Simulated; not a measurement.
# FePt3 (Isoferroplatinum): the cost of one run

Computed with an electronic-structure code (DFT PBE, scalar-relativistic, plane waves, PAW, unless a step's input says otherwise).

3 further runs of the same task are left out: 1 that didn't finish, 2 set aside as unsound or not needed.

## (1) The starting structure

It takes space group Pm-3m (No. 221, cubic). The conventional cell has a = 3.864 Å, b = 3.864 Å, c = 3.864 Å, α = 90.00°, β = 90.00°, γ = 90.00°. Around Fe (site symmetry m-3m) lie 12 Pt at 2.73 Å. Pt (site symmetry 4/mmm) has 4 Fe at 2.73 Å and 8 Pt at 2.73 Å as nearest neighbours.

As a file:

```
Fe Pt
1.0
     3.86400    0.00000    0.00000
     0.00000    3.86400    0.00000
     0.00000    0.00000    3.86400
Fe Pt
1 3
Direct
  0.00000 0.00000 0.00000
  0.00000 0.50000 0.50000
  0.50000 0.00000 0.50000
  0.50000 0.50000 0.00000
```

The moments start at Fe 2.50 μB.

## (2) First run, at the start cell

Contents of input.yaml:

```yaml
crystal:
  lattice:
    - [3.864, 0.0, 0.0]
    - [0.0, 3.864, 0.0]
    - [0.0, 0.0, 3.864]
  atoms:
    - { symbol: Fe, position: [0.0, 0.0, 0.0], spin: 2.5 }
    - { symbol: Pt, position: [0.0, 0.5, 0.5] }
    - { symbol: Pt, position: [0.5, 0.0, 0.5] }
    - { symbol: Pt, position: [0.5, 0.5, 0.0] }
basis:
  ecutwfc: 420
  ecutrho_ratio: 4
kpoints:
  mp_grid: { grid: [10, 10, 10] }
hamiltonian:
  xc: pbe
scf:
  occupations: { method: gaussian, width: 0.05 }
output:
  forces: true
  stress: true
  eigenvalues: true
  populations: true
magnetization:
  spin_polarized: true
```

Launch:

```bash
$ dft run input.yaml --threads 4 --pin off --max-ram 10240MiB --backend cpu --events-out ev --progress --plain --runs-dir out
```

Q: Estimate wall time and peak memory on 4 threads of AMD EPYC (Zen 3), shared host.

About 18 s, with a peak of 0.57 GiB.
